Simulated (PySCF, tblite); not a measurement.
**C₆H₅BF₂O: geometry, infrared bands and NMR shifts**

What infrared bands and NMR shifts should C₆H₅BF₂O (`Oc1ccccc1B(F)F`) show?

Computed with tblite 0.8.0 and PySCF 2.14.0, with density-fitted response routines of our own, on a single molecule in the gas phase. Atoms are numbered from 0 throughout.

**1. Starting geometry**

15 atoms, charge 0, multiplicity 1; geometry from: force field or distance geometry start.

Bonds of the start (Å): O0–C1 1.40, C1–C2 1.36, C2–C3 1.38, C3–C4 1.39, C4–C5 1.37, C5–C6 1.39, C6–B7 1.58, B7–F8 1.45, B7–F9 1.46, C6–C1 1.38, O0–H10 1.03, C2–H11 1.10, C3–H12 1.10, C4–H13 1.09, C5–H14 1.09.

**2. Relaxing the molecule with GFN2-xTB**

What the job is given:

```
{"job": {"kind": "relax", "xc": "GFN2-xTB", "basis": "xTB"}, "charge": 0, "multiplicity": 1}
O      0.780400     2.174700    -0.258300
C      0.059400     0.972500    -0.176500
C     -1.293100     0.898200    -0.337900
C     -1.944800    -0.310000    -0.248700
C     -1.289000    -1.501200     0.038000
C      0.073900    -1.425900     0.201200
C      0.727500    -0.208200     0.100700
B      2.295700    -0.196100     0.318200
F      2.814900     1.076800     0.790500
F      3.129800    -0.902900    -0.651100
H      0.715500     2.733200     0.606200
H     -1.862200     1.811800    -0.555300
H     -3.039500    -0.329000    -0.375400
H     -1.810000    -2.451200     0.103200
H      0.637100    -2.334600     0.423100
```

Run with:

```console
$ OMP_NUM_THREADS=1 python probes_run.py task.json out
```

The driver reads the jobs from task.json and runs them one after another.

Log:

```text
step      E/eV     max force
  0    -821.61358    4.121
  1    -822.29795    2.521
  2    -822.55124    2.354
  3    -822.65958    0.987
  4    -822.72664    0.584
  5    -822.75541    0.646
  6    -822.77305    0.486
  7    -822.78433    0.293
  8    -822.79360    0.242
  9    -822.80071    0.221
 10    -822.80481    0.129
 11    -822.80770    0.132
 12    -822.81038    0.137
 13    -822.81329    0.169
 14    -822.81608    0.138
 15    -822.81869    0.144
 16    -822.82173    0.142
 17    -822.82587    0.177
 18    -822.83063    0.166
 19    -822.83489    0.143
 20    -822.83844    0.146
 21    -822.84176    0.153
 22    -822.84498    0.124
 23    -822.84759    0.105
 24    -822.84946    0.109
 25    -822.85118    0.108
 26    -822.85337    0.120
 27    -822.85615    0.125
 28    -822.85940    0.156
 29    -822.86310    0.214
 30    -822.86753    0.237
 31    -822.87206    0.362
 32    -822.87947    0.262
 33    -822.89080    0.293
 34    -822.90687    0.462
 35    -822.93193    0.752
 36    -822.96196    0.611
 37    -822.91857    2.575
 38    -823.02986    0.488
 39    -823.05585    0.428
 40    -823.00771    2.902
 41    -823.09788    0.450
 42    -823.11800    0.548
 43    -823.11908    2.431
 44    -823.17976    0.274
 45    -823.19440    0.302
 46    -823.21037    0.606
 47    -823.21762    0.184
 48    -823.22434    0.228
 49    -823.23262    0.335
 50    -823.23808    0.289
 51    -823.24157    0.167
 52    -823.24425    0.109
 53    -823.24602    0.127
 54    -823.24779    0.119
 55    -823.24929    0.089
 56    -823.25056    0.074
 57    -823.25173    0.078
 58    -823.25271    0.081
 59    -823.25348    0.079
 60    -823.25416    0.072
 61    -823.25491    0.082
 62    -823.25570    0.091
 63    -823.25633    0.079
 64    -823.25677    0.060
 65    -823.25712    0.047
 66    -823.25745    0.048
 67    -823.25772    0.042
 68    -823.25786    0.026
 69    -823.25791    0.019
 70    -823.25794    0.018
 71    -823.25798    0.017
 72    -823.25802    0.025
 73    -823.25807    0.025
 74    -823.25813    0.027
 75    -823.25819    0.022
 76    -823.25824    0.013
 77    -823.25827    0.014
 78    -823.25830    0.013
 79    -823.25833    0.016
 80    -823.25836    0.015
 81    -823.25838    0.009
```

Relaxation path: (not every step is listed)

```
step  energy from step 0 (eV)  largest force (eV/Å)
   0                   0.0000                4.1211
   1                  -0.6844                2.5212
   2                  -0.9377                2.3544
   3                  -1.0460                0.9872
   4                  -1.1131                0.5843
   5                  -1.1418                0.6459
   6                  -1.1595                0.4864
   7                  -1.1707                0.2931
   8                  -1.1800                0.2419
  14                  -1.2025                0.1379
  20                  -1.2249                0.1463
  26                  -1.2398                0.1200
  32                  -1.2659                0.2620
  38                  -1.4163                0.4884
  44                  -1.5662                0.2738
  50                  -1.6245                0.2890
  56                  -1.6370                0.0736
  62                  -1.6421                0.0913
  68                  -1.6443                0.0256
  74                  -1.6446                0.0269
  76                  -1.6447                0.0127
  77                  -1.6447                0.0139
  78                  -1.6447                0.0133
  79                  -1.6448                0.0158
  80                  -1.6448                0.0147
  81                  -1.6448                0.0094
```

Distances of close pairs at the start and the end, largest changes first:

```csv
bond,before (Å),after (Å),change (Å)
B7–F9,1.461,1.320,-0.141
B7–F8,1.454,1.333,-0.121
O0–H10,1.031,0.966,-0.066
O0–C1,1.404,1.348,-0.057
C6–B7,1.583,1.542,-0.041
C1–C2,1.364,1.395,+0.031
C1–C6,1.385,1.409,+0.025
C3–H12,1.102,1.080,-0.022
```

The next job starts from the end point, and lists it.

**3. Harmonic vibrations with GFN2-xTB**

What the job is given:

```
{"job": {"kind": "ir", "xc": "GFN2-xTB", "basis": "xTB"}, "charge": 0, "multiplicity": 1}
O      0.416064     2.305502    -0.038106
C     -0.071796     1.049268    -0.049818
C     -1.451460     0.911876    -0.207536
C     -2.032152    -0.336885    -0.233395
C     -1.247226    -1.476764    -0.102683
C      0.113555    -1.349648     0.056208
C      0.742577    -0.092860     0.087967
B      2.271765    -0.024973     0.276488
F      2.965509     1.111854     0.334815
F      3.026883    -1.100281     0.399706
H      1.374534     2.311082     0.079289
H     -2.041264     1.809177    -0.305735
H     -3.101301    -0.427188    -0.354791
H     -1.702591    -2.454265    -0.125986
H      0.732489    -2.227907     0.161665
```

Log:

```text
mode    cm-1     km/mol
  1      62.0      0.17
  2     105.3      1.39
  3     154.3      0.97
  4     220.2      1.19
  5     299.5      3.71
  6     339.6      3.48
  7     376.4     12.53
  8     458.0     19.53
  9     484.9     14.27
 10     517.8      3.40
 11     519.7     60.95
 12     553.7      9.68
 13     563.8    174.43
 14     688.1      3.06
 15     697.9     43.65
 16     782.4     21.47
 17     829.9     11.67
 18     882.2      2.35
 19     920.0      0.13
 20     929.7      0.16
 21    1033.2     35.32
 22    1087.3      6.81
 23    1126.9     41.33
 24    1163.8    210.75
 25    1176.2     25.02
 26    1223.6    174.16
 27    1253.2    136.68
 28    1277.7     58.02
 29    1304.1    569.38
 30    1343.3     22.42
 31    1434.2    132.82
 32    1458.0    159.94
 33    1561.4     75.94
 34    1602.1    100.38
 35    3086.0      7.70
 36    3091.2     14.40
 37    3104.4     39.22
 38    3112.6     14.34
 39    3509.5     69.50
```

Which atoms move in the most intense modes:

| cm⁻¹ | km/mol | atoms |
| --- | --- | --- |
| 564 | 174.4 | B7 40 %, H10 15 % |
| 1164 | 210.8 | H10 33 %, H11 30 %, H12 12 % |
| 1224 | 174.2 | B7 59 %, F8 11 % |
| 1253 | 136.7 | H14 45 %, C6 23 %, C1 10 % |
| 1304 | 569.4 | B7 54 %, C6 14 %, F9 10 % |
| 1434 | 132.8 | C1 21 %, C4 18 %, C6 15 % |
| 1458 | 159.9 | C1 20 %, C5 13 %, C6 13 %, C2 13 % |
| 1602 | 100.4 | C5 26 %, C2 25 %, C4 15 %, C1 11 % |

**4. NMR shieldings: PBE0/pcSseg-1**

The job, as its differences from that of step 3:

```diff
@@ -1,2 +1,2 @@
-{"job": {"kind": "ir", "xc": "GFN2-xTB", "basis": "xTB"}, "charge": 0, "multiplicity": 1}
+{"job": {"kind": "nmr", "xc": "PBE0", "basis": "pcSseg-1"}, "charge": 0, "multiplicity": 1}
 O      0.416064     2.305502    -0.038106
```

Level: GIAO PBE0/pcSseg-1 NMR shielding, non-relativistic, gas phase.

Log:

```text
coarse grid: 13960 points
cycle   1  E = -530.7312844360  dE =  1.782e+00  |g| = 8.134e-01  |ddm| = 3.926e+00
cycle   2  E = -530.6459321992  dE =  8.535e-02  |g| = 1.112e+00  |ddm| = 1.352e+00
cycle   3  E = -530.8439815290  dE = -1.980e-01  |g| = 1.150e-01  |ddm| = 8.330e-01
cycle   4  E = -530.8467473399  dE = -2.766e-03  |g| = 4.447e-02  |ddm| = 1.414e-01
cycle   5  E = -530.8471904513  dE = -4.431e-04  |g| = 1.306e-02  |ddm| = 4.815e-02
cycle   6  E = -530.8472293056  dE = -3.885e-05  |g| = 4.478e-03  |ddm| = 1.579e-02
cycle   7  E = -530.8472346398  dE = -5.334e-06  |g| = 1.071e-03  |ddm| = 4.892e-03
final grid: 139736 points
cycle   8  E = -530.9228030521  dE = -5.558e-05  |g| = 9.946e-03  |ddm| = 4.068e-02
cycle   9  E = -530.9227809795  dE =  2.207e-05  |g| = 1.464e-02  |ddm| = 2.020e-02
cycle  10  E = -530.9228227272  dE = -4.175e-05  |g| = 1.321e-03  |ddm| = 1.265e-02
cycle  11  E = -530.9228230671  dE = -3.399e-07  |g| = 3.260e-04  |ddm| = 1.438e-03
cycle  12  E = -530.9228230872  dE = -2.015e-08  |g| = 1.458e-04  |ddm| = 3.981e-04
cycle  13  E = -530.9228230927  dE = -5.466e-09  |g| = 3.993e-05  |ddm| = 1.672e-04
cycle  14  E = -530.9228230931  dE = -3.995e-10  |g| = 8.389e-06  |ddm| = 4.353e-05
converged SCF energy = -530.9228230931

GIAO shielding tensors (ppm)
atom      isotropic    diamagn.    paramagn.     s11        s22        s33       span
  0 O      197.164     387.935    -190.771    125.286    215.345    250.861    125.574
  1 C       12.798     251.165    -238.367    -82.775      2.366    118.804    201.579
  2 C       65.423     253.223    -187.800    -21.693     51.359    166.603    188.296
  3 C       43.464     254.334    -210.871    -68.932     24.821    174.503    243.434
  4 C       62.725     253.983    -191.258    -42.111     50.165    180.120    222.231
  5 C       42.276     252.939    -210.663    -72.326     24.632    174.521    246.847
  6 C       76.756     260.568    -183.812      8.392     43.813    178.063    169.671
  7 B       75.179     195.879    -120.699     59.524     77.473     88.541     29.018
  8 F      268.320     470.043    -201.723    124.013    314.163    366.784    242.771
  9 F      259.689     467.425    -207.735    108.368    303.313    367.386    259.018
 10 H       24.874      32.710      -7.837     14.406     25.069     35.146     20.740
 11 H       24.520      30.261      -5.741     20.883     24.684     27.992      7.109
 12 H       23.880      29.886      -6.006     20.966     23.983     26.691      5.725
 13 H       24.556      30.489      -5.933     21.313     25.341     27.014      5.702
 14 H       23.702      31.758      -8.056     19.745     22.957     28.403      8.658
```

Wall time 51 s (1 thread of Arm Neoverse N1, shared host); peak memory 0.85 GiB.

The references, computed at this level on geometries of the same kind, shield at (ppm): 1H TMS 31.72, 13C TMS 186.9, 19F CFCl3 170.9, 17O H2O 336.1, 11B BF3·OEt2 100.1. Their shielding less the atom's gives the shift. The references are single molecules in the gas phase, so shifts against H2O, NH3 or PH3 are not on the usual liquid scales. Atoms listed in one row are averaged.

| atoms | environment | σ (ppm) | δ (ppm) | δ scaled to CDCl3 |
| --- | --- | --- | --- | --- |
| C1 | aromatic carbon bearing oxygen | 12.8 | 174.1 | 168.0 |
| C5 | aromatic CH | 42.3 | 144.6 | 139.3 |
| C3 | aromatic CH | 43.5 | 143.5 | 138.1 |
| C4 | aromatic CH | 62.7 | 124.2 | 119.3 |
| C2 | aromatic CH | 65.4 | 121.5 | 116.7 |
| C6 | substituted aromatic carbon | 76.8 | 110.2 | 105.6 |
| H14 | hydrogen on an aromatic CH | 23.70 | 8.02 | 7.66 |
| H12 | hydrogen on an aromatic CH | 23.88 | 7.84 | 7.49 |
| H11 | hydrogen on an aromatic CH | 24.52 | 7.20 | 6.89 |
| H13 | hydrogen on an aromatic CH | 24.56 | 7.16 | 6.86 |
| H10 | hydrogen on a phenol-type oxygen | 24.87 | 6.84 | – |
| O0 | phenol-type oxygen | 197.2 | 138.9 | – |
| B7 | boron bonded to C, 2 F | 75.2 | 24.9 | – |
| F8, F9 | fluorine bonded to B | 264.0 | -93.1 | – |

The scaled column applies a straight-line fit of computed shieldings to shifts measured in CDCl3, and one for carbons that bear F (root-mean-square error 0.16 ppm for H, 1.9 ppm for C).

Charges from the same density, by scheme (e):

| atoms | Mulliken | IAO | Hirshfeld | ESP fit |
| --- | --- | --- | --- | --- |
| O0 | -0.36 | -0.47 | -0.18 | -0.59 |
| C1 | 0.18 | 0.25 | 0.09 | 0.47 |
| C2 | -0.09 | -0.19 | -0.07 | -0.31 |
| C3 | -0.05 | -0.12 | -0.03 | -0.07 |
| C4 | -0.06 | -0.18 | -0.06 | -0.21 |
| C5 | -0.07 | -0.10 | -0.04 | -0.06 |
| C6 | -0.37 | -0.27 | -0.13 | -0.43 |
| B7 | 0.79 | 0.69 | 0.29 | 0.73 |
| F8, F9 | -0.30 | -0.32 | -0.13 | -0.30 |

Mayer bond orders: O0–C1 1.14, C1–C2 1.39, C2–C3 1.47, C3–C4 1.38, C4–C5 1.49, C5–C6 1.38, C6–B7 0.97, B7–F8 1.05, B7–F9 1.13, C6–C1 1.28.

Ring of atoms C1, C2, C3, C4, C5, C6: NICS(0) -7.9, NICS(1) -10.2, NICS(1)zz -24.4 ppm.

**5. What came out**

```
                                   quantity                                         value
  strongest single infrared mode (GFN2-xTB)                         1304 cm⁻¹, 569 km/mol
               zero-point energy (GFN2-xTB)                                 63.4 kcal/mol
     13C shifts against TMS (PBE0/pcSseg-1)  174.1, 144.6, 143.5, 124.2, 121.5, 110.2 ppm
      1H shifts against TMS (PBE0/pcSseg-1)              8.02, 7.84, 7.20, 7.16, 6.84 ppm
     17O shifts against H2O (PBE0/pcSseg-1)                                     138.9 ppm
11B shifts against BF3·OEt2 (PBE0/pcSseg-1)                                      24.9 ppm
   19F shifts against CFCl3 (PBE0/pcSseg-1)                                     -93.1 ppm
```

In words: The optimisation took 81 steps and gained 1.645 eV; among the bonded pairs, B7–F9 changed most, from 1.461 to 1.320 Å. No mode is imaginary among the 39: a minimum at this level. The strongest single mode, at 1304 cm⁻¹, moves mainly B7. GFN2-xTB is a fitted tight-binding method: band positions and strengths are rough. Its intensities can rank the bands wrongly. NICS(1)zz of -24 ppm above the planar ring from C1 marks a diatropic (aromatic) ring current.
